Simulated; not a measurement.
# SeO2 (selenium dioxide): levels of theory compared

Wanted: a comparison of 6 runs (HF/STO-3G, CAM-B3LYP/STO-3G, PBE/STO-3G, UPBE0/STO-3G, r2SCAN/STO-3G, MP2/STO-3G) of SeO2 (selenium dioxide). 

Program for the calculation: unnamed code.

61 further runs of the same task are left out: 23 that didn't finish, 38 set aside as unsound or not needed.

## 1. The system as given

The species is SeO2 (3 atoms), meant as a singlet with charge 0. As SMILES, `O=[Se]=O`. The Se2–O1 distance was set to 3.919 Å, away from the relaxed value. At this shape a bond of the SMILES string is far longer than usual.

Bond lengths: Se2–O3 1.568 Å.

## 2. The energy at HF/STO-3G (run 1)

job.yaml

```yaml
crystal:
  periodic: [false, false, false]
  atoms:
    - {symbol: O, position_ang: [1.930740, -2.969507, 0.660264]}
    - {symbol: Se, position_ang: [-0.535420, -0.070350, -0.271180]}
    - {symbol: O, position_ang: [0.084370, 1.300380, 0.169780]}
basis:
  gaussian:
    orbitals: STO-3G
accuracy: high
hamiltonian:
  xc: hf
```

Launch:

```bash
$ dft run job.yaml --threads 1 --pin off --max-ram 2610MiB --events-out events.jsonl --progress --plain --runs-dir runs
```

The program printed:

```text
Warning: RAYON_NUM_THREADS=1 ignored (pool sized by the plan → 1); use --threads N
Functional definition: HF
  name "HF"
  exchange = exact_x
  correlation = 0
375 factors; integrals over basis functions are off by at most 4.3e-8 eV
mean field evaluation 1: about -68550.9729 eV, gradient 9.1e0 eV
mean field evaluation 2: about -68551.0120 eV, gradient 9.2e0 eV
mean field evaluation 4: about -68506.7483 eV, gradient 1.1e2 eV
mean field evaluation 8: about -68597.7183 eV, gradient 1.8e0 eV
mean field evaluation 16: about -68597.7287 eV, gradient 5.6e-7 eV
mean field evaluation 32: about -68597.7280 eV, gradient 9.1e-2 eV
mean field evaluation 64: about -68597.7204 eV, gradient 4.5e-2 eV
mean field evaluation 96: about -68597.7218 eV, gradient 1.1e-3 eV
mean field evaluation 128: about -68597.7237 eV, gradient 1.6e-5 eV
mean field evaluation 160: about -68597.7078 eV, gradient 1.7e-1 eV
mean field evaluation 192: about -68597.7192 eV, gradient 9.0e-1 eV
mean field evaluation 224: about -68587.1831 eV, gradient 4.7e0 eV
mean field evaluation 256: about -68597.7080 eV, gradient 2.1e-8 eV
mean field -68597.72869969 eV, -2520.9200325029 hartree, gradient 2.2e-8 eV, S^2 0.000000; 15 other end points of the search recorded, 0 dependent functions left out
reference -68597.72869969 eV, -2520.9200325029 hartree; 25, 25 occupied and 3, 3 virtual orbitals, 375 factors
Total energy: -68597.72869969 eV, -2520.9200325029 hartree
```

Wall time 1.1 s (1 thread of Arm Neoverse V1, shared host).

## 3. A single-point energy at CAM-B3LYP/STO-3G (run 2)

Edit job.yaml of step 2 so:

```diff
@@ -7,6 +7,4 @@
 basis:
-  gaussian:
-    orbitals: STO-3G
+  gaussian: {orbitals: STO-3G}
+hamiltonian: {xc: {name: CAM-B3LYP}}
 accuracy: high
-hamiltonian:
-  xc: hf
```

Launch:

```bash
$ dft run job.yaml --threads 1 --pin off --max-ram 2610MiB --events-out events.jsonl --progress --plain --runs-dir runs
```

The program printed:

```text
Warning: RAYON_NUM_THREADS=1 ignored (pool sized by the plan → 1); use --threads N
Functional definition: CAM-B3LYP
  name "CAM-B3LYP"
  parameter alpha = 0.19
  parameter beta = 0.46
  parameter omega = 0.33/bohr
  parameter ac = 0.81
  exchange = (1 - alpha - beta)*b88_x + beta*b88_x_sr(omega) + alpha*exact_x + beta*exact_x_lr(omega)
  correlation = (1 - ac)*vwn5_c + ac*lyp_c
375 factors; integrals over basis functions are off by at most 4.3e-8 eV
140 factors; integrals over basis functions are off by at most 7.8e-10 eV
mean field evaluation 1: about -68604.3171 eV, gradient 1.5e1 eV
mean field evaluation 2: about -68417.2839 eV, gradient 7.9e0 eV
mean field evaluation 4: about -68522.8948 eV, gradient 1.3e2 eV
mean field evaluation 8: about -68649.8959 eV, gradient 7.3e-1 eV
mean field evaluation 16: about -68649.9150 eV, gradient 4.9e-4 eV
mean field evaluation 32: about -68649.9037 eV, gradient 1.4e-1 eV
mean field -68649.91501504 eV, -2522.8378442191 hartree, gradient 4.3e-9 eV, S^2 0.000000; 4 other end points of the search recorded, 0 dependent functions left out
reference -68649.91502682 eV, -2522.8378446519 hartree; 25, 25 occupied and 3, 3 virtual orbitals, 375 factors
Total energy: -68649.91502682 eV, -2522.8378446519 hartree
```

It took 9 s on 1 thread of Arm Neoverse V1, shared host; peak memory 0.099 GiB.

Run 3 isn't shown in full; the table further down has it.

## 4. A single-point energy at UPBE0/STO-3G (run 4)

molecule.yaml

```yaml
crystal:
  periodic: [false, false, false]
  atoms:
    - {symbol: O, position_ang: [1.930740, -2.969507, 0.660264]}
    - {symbol: Se, position_ang: [-0.535420, -0.070350, -0.271180]}
    - {symbol: O, position_ang: [0.084370, 1.300380, 0.169780]}
basis:
  gaussian: {orbitals: STO-3G}
magnetization: {spin_polarized: true, initial_magnetization: 0}
hamiltonian: {xc: pbe0}
accuracy: high
```

Launch:

```bash
$ dft run molecule.yaml --threads 1 --pin off --max-ram 2610MiB --events-out events.jsonl --progress --plain --runs-dir runs
```

The program printed:

```text
Warning: RAYON_NUM_THREADS=1 ignored (pool sized by the plan → 1); use --threads N
Functional definition: PBE0
  name "PBE0"
  parameter a = 0.25
  parameter kappa = 0.804
  parameter beta = 0.06672455060314922
  exchange = (1 - a)*pbe_x(kappa = kappa, mu = beta*pi^2/3) + a*exact_x
  correlation = pbe_c(beta = beta)
375 factors; integrals over basis functions are off by at most 4.3e-8 eV
mean field evaluation 1: about -68595.1358 eV, gradient 9.6e0 eV
mean field evaluation 2: about -68408.1388 eV, gradient 5.5e0 eV
mean field evaluation 4: about -68509.7908 eV, gradient 8.7e1 eV
mean field evaluation 8: about -68639.7598 eV, gradient 4.6e0 eV
mean field evaluation 16: about -68640.3997 eV, gradient 3.8e-4 eV
mean field evaluation 32: about -68644.1049 eV, gradient 1.0e-3 eV
mean field evaluation 64: about -68645.4287 eV, gradient 3.1e-3 eV
mean field evaluation 96: about -68645.4236 eV, gradient 3.9e-2 eV
mean field evaluation 128: about -68645.4285 eV, gradient 1.5e-3 eV
mean field -68645.42948582 eV, -2522.6730040604 hartree, gradient 7.2e-8 eV, S^2 2.000794; 6 other end points of the search recorded, 0 dependent functions left out
reference -68645.42948683 eV, -2522.6730040978 hartree; 25, 25 occupied and 3, 3 virtual orbitals, 375 factors
Total energy: -68645.42948683 eV, -2522.6730040978 hartree
```

It took 40 s on 1 thread of Arm Neoverse V1, shared host; peak memory 0.15 GiB.

Run 5 isn't shown in full; the table further down has it.

## 5. The energy at MP2/STO-3G (run 6)

job.yaml

```yaml
basis:
  gaussian:
    orbitals: STO-3G
crystal:
  periodic: [false, false, false]
  atoms:
    - {symbol: O, position_ang: [1.930740, -2.969507, 0.660264]}
    - {symbol: Se, position_ang: [-0.535420, -0.070350, -0.271180]}
    - {symbol: O, position_ang: [0.084370, 1.300380, 0.169780]}
correlation:
  method: mp2
  frozen_orbitals: {O: 1, Se: 9}
accuracy: high
```

Launch:

```bash
$ dft run job.yaml --threads 1 --pin off --max-ram 2610MiB --events-out events.jsonl --progress --plain --runs-dir runs
```

The program printed:

```text
Warning: RAYON_NUM_THREADS=1 ignored (pool sized by the plan → 1); use --threads N
[... 4 set-up lines as earlier in the session ...]
375 factors; integrals over basis functions are off by at most 4.3e-8 eV
mean field evaluation 1: about -68550.9729 eV, gradient 9.1e0 eV
mean field evaluation 2: about -68551.0120 eV, gradient 9.2e0 eV
mean field evaluation 4: about -68506.7483 eV, gradient 1.1e2 eV
mean field evaluation 8: about -68597.7183 eV, gradient 1.8e0 eV
mean field evaluation 16: about -68597.7287 eV, gradient 5.6e-7 eV
mean field evaluation 32: about -68597.7218 eV, gradient 1.7e-8 eV
mean field evaluation 64: about -68597.7287 eV, gradient 1.3e-3 eV
mean field evaluation 96: about -68597.7225 eV, gradient 4.3e-3 eV
mean field evaluation 128: about -68597.7290 eV, gradient 2.0e-2 eV
mean field evaluation 160: about -68597.7287 eV, gradient 1.8e-2 eV
mean field evaluation 192: about -68597.7218 eV, gradient 3.7e-4 eV
mean field evaluation 224: about -68587.8725 eV, gradient 1.1e1 eV
mean field evaluation 256: about -68597.7285 eV, gradient 5.4e-2 eV
mean field evaluation 288: about -68597.7074 eV, gradient 4.8e-2 eV
mean field -68597.72869969 eV, -2520.9200325029 hartree, gradient 2.2e-8 eV, S^2 0.000000; 17 other end points of the search recorded, 0 dependent functions left out; unrestricted orbitals would lower it
mean field evaluation 320: about -68599.9354 eV, gradient 4.9e0 eV
mean field evaluation 352: about -68601.7320 eV, gradient 7.9e-2 eV
unrestricted determinant -68601.81096215 eV, -2521.0700528812 hartree, S^2 2.0038
11 core orbitals not correlated: weight in the atoms' cores, before any rotation towards them, 1.000 or more for the frozen orbitals, at most 0.000 for the correlated occupied ones
reference -68597.72869969 eV, -2520.9200325029 hartree; 14, 14 occupied and 3, 3 virtual orbitals, 375 factors
second order -3.07069820 eV of doubles, -0.00000000 eV of singles
WARN: the method's energy lies above the unrestricted determinant's, so it is not that of the lowest state
Total energy: -68600.79939789 eV, -2521.0328785806 hartree
```

Wall time 2.6 s (1 thread of Arm Neoverse V1, shared host); peak memory 0.095 GiB.

## 6. Overview of the runs

| run | level | frozen core orbitals | energy (Eh) | wall time |
| --- | --- | --- | --- | --- |
| 1 | HF/STO-3G | – | -2520.920033 | 1.1 s |
| 2 | CAM-B3LYP/STO-3G | – | -2522.837845 | 9 s |
| 3 | PBE/STO-3G | – | -2522.321875 | 9.6 s |
| 4 | UPBE0/STO-3G | – | -2522.673004 | 40 s |
| 5 | r2SCAN/STO-3G | – | -2522.903155 | 36 s |
| 6 | MP2/STO-3G | 11 | -2521.032879 | 2.6 s |

## 7. Results

| quantity | value |
| --- | --- |
| run 6: total energy | -2521.03288 Eh |
| run 6: correlation energy (11 core orbitals frozen) | -112.8 mEh |

In words: Totals of different functionals can't be ranked against each other. In run 6 the log says that unrestricted orbitals would lower the reference, so the values rest on an unstable closed-shell determinant (other closed-shell runs at this shape may share the fault). In runs 1, 2, 3, 4, 5, 6 the basis is minimal, so the values are rough. In runs 1, 2, 3, 5, 6 a closed-shell determinant meets a far-stretched bond, which it describes badly. Spin contamination of the reference: run 4 ⟨S²⟩ = 2.00. Where it is this large, the reference is a mixture of spin states, and values that rest on it are in doubt. All runs together took 98 s, the longest 40 s.
